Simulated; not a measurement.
**YH₅N₂O: geometry optimisation**

Aim: relax YH₅N₂O at this level.

The runs use an electronic-structure code; RKS PBE0-D4/def2-SVP.

**1. The starting structure**

SMILES `[NH2][Y]([NH2])[OH]`, 9 atoms, charge 0, spin multiplicity 1.

Atoms are counted from 1 here; the program's logs count them from 0.

Bond lengths: N1–Y2 2.161 Å, N1–H5 1.029 Å, N1–H6 1.030 Å, Y2–N3 2.161 Å, Y2–O4 2.034 Å, N3–H7 1.030 Å, N3–H8 1.029 Å, O4–H9 0.966 Å. Angles: Y2–N1–H5 128.8°, Y2–N1–H6 126.3°, H5–N1–H6 104.9°, N1–Y2–N3 117.9°, N1–Y2–O4 121.2°, N3–Y2–O4 120.9°, Y2–N3–H7 126.8°, Y2–N3–H8 128.3°, H7–N3–H8 104.9°, Y2–O4–H9 179.2°.

As a file:

```
N    -1.0415    1.6829    0.3689
Y    -0.1795   -0.2738    0.0539
N     1.8618   -0.3794   -0.6463
O    -1.2487   -1.9657    0.4173
H    -1.9851    1.9265    0.7002
H    -0.5736    2.5880    0.2144
H     2.4843    0.4148   -0.8541
H     2.4268   -1.2170   -0.8431
H    -1.7445   -2.7765    0.5887
```

**2. Relaxation**

input.yaml

```yaml
crystal:
  periodic: [false, false, false]
  atoms:
    - { symbol: "N", position_ang: [-1.041494, 1.682934, 0.368937] }
    - { symbol: "Y", position_ang: [-0.179534, -0.273753, 0.053949] }
    - { symbol: "N", position_ang: [1.861775, -0.379378, -0.646291] }
    - { symbol: O, position_ang: [-1.248715, -1.96567, 0.417262] }
    - { symbol: H, position_ang: [-1.985084, 1.926527, 0.700244] }
    - { symbol: H, position_ang: [-0.573568, 2.587958, 0.214422] }
    - { symbol: H, position_ang: [2.484296, 0.414835, -0.854127] }
    - { symbol: H, position_ang: [2.426776, -1.216979, -0.843141] }
    - { symbol: H, position_ang: [-1.744461, -2.776474, 0.588745] }
basis:
  gaussian: { orbitals: def2-SVP }
hamiltonian:
  xc: pbe0
  dispersion: d4
output:
  forces: true
relax:
  f_tol: 0.003
  max_steps: 120
```

Command:

```bash
$ dft run input.yaml --threads 1 --pin off --max-ram 2560MiB --backend cpu --events-out ev --progress --plain --runs-dir out
```

Output:

```text
Warning: RAYON_NUM_THREADS=1 ignored (pool sized by the plan → 1); use --threads N
The last accepted step is kept in <dir> (removed where the run ends without a failure and the disk answers)
Engine: dft, x86_64-unknown-linux-gnu
Functional definition: PBE0
  parameter a = 0.25
  parameter kappa = 0.804
  parameter beta = 0.06672455060314922
  exchange = (1 - a)*pbe_x(kappa = kappa, mu = beta*pi^2/3) + a*exact_x
  correlation = pbe_c(beta = beta)
1054 factors; integrals over basis functions are off by at most 2.6e-4 eV
mean field evaluation 1: about -6126.2974 eV, gradient 9.6e1 eV
mean field evaluation 2: about -6067.9494 eV, gradient 1.8e2 eV
mean field evaluation 4: about -6144.6388 eV, gradient 1.1e1 eV
mean field evaluation 8: about -6144.9070 eV, gradient 2.0e-1 eV
mean field evaluation 16: about -6144.9072 eV, gradient 4.4e-5 eV
mean field -6144.90715795 eV, -225.8211728870 hartree, gradient 4.4e-5 eV, S^2 0.000000; 0 other end points of the search recorded, 0 dependent functions left out
the calculation of the forces begins
reference -6144.90721216 eV, -225.8211748791 hartree; 19, 19 occupied and 79, 79 virtual orbitals, 1054 factors
relax step   1: F+E_penalty+E_count = -6145.02092101 eV  Δ(F+E_penalty+E_count) = +0.000e0 eV  max|allowed force component| = 4.779e-1 eV/Å  Δτ_max = 0.0000 Å  (27 SCF iters, accepted)
these checks for a lower state are left out or cut short: starts, cluster_reference, orbital_swaps, neighbouring_geometries, increment
1054 factors; integrals over basis functions are off by at most 2.7e-4 eV
mean field -6144.91791606 eV, -225.8215682403 hartree, gradient 2.2e-5 eV, S^2 0.000000; 0 other end points of the search recorded, 0 dependent functions left out
the calculation of the forces begins
reference -6144.91797028 eV, -225.8215702330 hartree; 19, 19 occupied and 79, 79 virtual orbitals, 1054 factors
relax step   2: F+E_penalty+E_count = -6145.03221133 eV  Δ(F+E_penalty+E_count) = -1.129e-2 eV  max|allowed force component| = 2.163e-1 eV/Å  Δτ_max = 0.0232 Å  (31 SCF iters, accepted)
these checks for a lower state are left out or cut short: starts, cluster_reference, orbital_swaps, neighbouring_geometries, increment
1054 factors; integrals over basis functions are off by at most 2.7e-4 eV
mean field -6144.91898382 eV, -225.8216074795 hartree, gradient 2.2e-5 eV, S^2 0.000000; 0 other end points of the search recorded, 0 dependent functions left out
the calculation of the forces begins
reference -6144.91903807 eV, -225.8216094733 hartree; 19, 19 occupied and 79, 79 virtual orbitals, 1054 factors
relax step   3: F+E_penalty+E_count = -6145.03309262 eV  Δ(F+E_penalty+E_count) = -8.813e-4 eV  max|allowed force component| = 4.265e-2 eV/Å  Δτ_max = 0.0128 Å  (31 SCF iters, accepted)
these checks for a lower state are left out or cut short: starts, cluster_reference, orbital_swaps, neighbouring_geometries, increment
1054 factors; integrals over basis functions are off by at most 2.6e-4 eV
mean field evaluation 32: about -6144.8882 eV, gradient 6.5e-1 eV
mean field -6144.91902399 eV, -225.8216089561 hartree, gradient 1.1e-5 eV, S^2 0.000000; 0 other end points of the search recorded, 0 dependent functions left out
the calculation of the forces begins
reference -6144.91907826 eV, -225.8216109503 hartree; 19, 19 occupied and 79, 79 virtual orbitals, 1054 factors
relax step   4: F+E_penalty+E_count = -6145.03308938 eV  Δ(F+E_penalty+E_count) = +3.235e-6 eV  max|allowed force component| = 3.321e-2 eV/Å  Δτ_max = 0.0122 Å  (25 SCF iters, rejected (line search))
these checks for a lower state are left out or cut short: starts, cluster_reference, orbital_swaps, neighbouring_geometries, increment
1054 factors; integrals over basis functions are off by at most 2.6e-4 eV
mean field -6144.91940362 eV, -225.8216229069 hartree, gradient 1.9e-5 eV, S^2 0.000000; 0 other end points of the search recorded, 0 dependent functions left out
the calculation of the forces begins
reference -6144.91945788 eV, -225.8216249010 hartree; 19, 19 occupied and 79, 79 virtual orbitals, 1054 factors
relax step   5: F+E_penalty+E_count = -6145.03347084 eV  Δ(F+E_penalty+E_count) = -3.782e-4 eV  max|allowed force component| = 1.185e-2 eV/Å  Δτ_max = 0.0059 Å  (25 SCF iters, accepted)
these checks for a lower state are left out or cut short: starts, cluster_reference, orbital_swaps, neighbouring_geometries, increment
1054 factors; integrals over basis functions are off by at most 2.6e-4 eV
mean field -6144.91942729 eV, -225.8216237769 hartree, gradient 1.2e-5 eV, S^2 0.000000; 0 other end points of the search recorded, 0 dependent functions left out
the calculation of the forces begins
reference -6144.91948155 eV, -225.8216257710 hartree; 19, 19 occupied and 79, 79 virtual orbitals, 1054 factors
relax step   6: F+E_penalty+E_count = -6145.03350871 eV  Δ(F+E_penalty+E_count) = -3.787e-5 eV  max|allowed force component| = 3.939e-3 eV/Å  Δτ_max = 0.0058 Å  (24 SCF iters, accepted)
these checks for a lower state are left out or cut short: starts, cluster_reference, orbital_swaps, neighbouring_geometries, increment
1054 factors; integrals over basis functions are off by at most 2.6e-4 eV
mean field -6144.91946035 eV, -225.8216249919 hartree, gradient 1.7e-5 eV, S^2 0.000000; 0 other end points of the search recorded, 0 dependent functions left out
the calculation of the forces begins
reference -6144.91951462 eV, -225.8216269863 hartree; 19, 19 occupied and 79, 79 virtual orbitals, 1054 factors
relax step   7: F+E_penalty+E_count = -6145.03353571 eV  Δ(F+E_penalty+E_count) = -2.700e-5 eV  max|allowed force component| = 1.415e-3 eV/Å  Δτ_max = 0.0073 Å  (24 SCF iters, accepted)
1054 factors; integrals over basis functions are off by at most 2.6e-4 eV
mean field evaluation 64: about -6144.8903 eV, gradient 1.6e-1 eV
mean field -6144.91946035 eV, -225.8216249919 hartree, gradient 1.7e-5 eV, S^2 0.000000; 1 other end points of the search recorded, 0 dependent functions left out
the calculation of the forces begins
reference -6144.91951462 eV, -225.8216269863 hartree; 19, 19 occupied and 79, 79 virtual orbitals, 1054 factors
Total energy: -6145.03358998 eV, -225.8258191786 hartree
Atom 0 at    -1.034153     1.676043     0.366752 Å, force     0.000284     0.000458     0.000045 eV/Å
Atom 1 at    -0.176068    -0.274000     0.055190 Å, force    -0.000413     0.001146     0.000874 eV/Å
Atom 2 at     1.857285    -0.375692    -0.644344 Å, force     0.000254    -0.000534     0.000038 eV/Å
Atom 3 at    -1.242273    -1.960001     0.416139 Å, force    -0.000847     0.000498     0.000497 eV/Å
Atom 4 at    -1.972005     1.907487     0.694298 Å, force     0.001000    -0.001016    -0.000650 eV/Å
Atom 5 at    -0.574581     2.574818     0.214664 Å, force    -0.000783    -0.001412     0.000141 eV/Å
Atom 6 at     2.471616     0.412991    -0.850485 Å, force     0.001415     0.000922    -0.000619 eV/Å
Atom 7 at     2.414696    -1.207262    -0.839740 Å, force     0.000000     0.000534    -0.000273 eV/Å
Atom 8 at    -1.744525    -2.754384     0.587525 Å, force    -0.000910    -0.000597    -0.000053 eV/Å
Dipole moment:    -0.001711    -0.001326    -0.001386 e Å
```

Run time: 2.1 min. Hardware: 1 thread of Intel Xeon at 2.50GHz (Skylake/Cascade Lake), shared host; peak memory 0.2 GiB.

Energy and force along the way:

| step | energy from step 1 (eV) | largest force component (eV/Å) |
| --- | --- | --- |
| 1 | 0.0000 | 0.4779 |
| 2 | -0.0113 | 0.2163 |
| 3 | -0.0122 | 0.0427 |
| 4 | -0.0122 | 0.0332 |
| 5 | -0.0125 | 0.0118 |
| 6 | -0.0126 | 0.0039 |
| 7 | -0.0126 | 0.0014 |

Bonds that changed most:

| bond | before (Å) | after (Å) | change (Å) |
| --- | --- | --- | --- |
| O4–H9 | 0.966 | 0.955 | -0.010 |
| N1–H6 | 1.030 | 1.021 | -0.010 |
| N3–H7 | 1.030 | 1.021 | -0.010 |
| N3–H8 | 1.029 | 1.020 | -0.009 |
| N1–H5 | 1.029 | 1.020 | -0.009 |
| N1–Y2 | 2.161 | 2.153 | -0.008 |
| Y2–N3 | 2.161 | 2.153 | -0.008 |
| Y2–O4 | 2.034 | 2.027 | -0.007 |

**3. Results**

```
             quantity      value
        energy gained  0.0126 eV
root mean square move    0.015 Å
        dipole moment     0.01 D
```

What this shows: Bond lengths: N1–Y2 2.153 Å, N1–H5 1.020 Å, N1–H6 1.021 Å, Y2–N3 2.153 Å, Y2–O4 2.027 Å, N3–H7 1.021 Å, N3–H8 1.020 Å, O4–H9 0.955 Å. Angles: Y2–N1–H5 128.2°, Y2–N1–H6 126.6°, H5–N1–H6 105.2°, N1–Y2–N3 117.8°, N1–Y2–O4 121.2°, N3–Y2–O4 121.0°, Y2–N3–H7 126.7°, Y2–N3–H8 128.1°, H7–N3–H8 105.2°, Y2–O4–H9 179.9°. No frequencies were computed here.
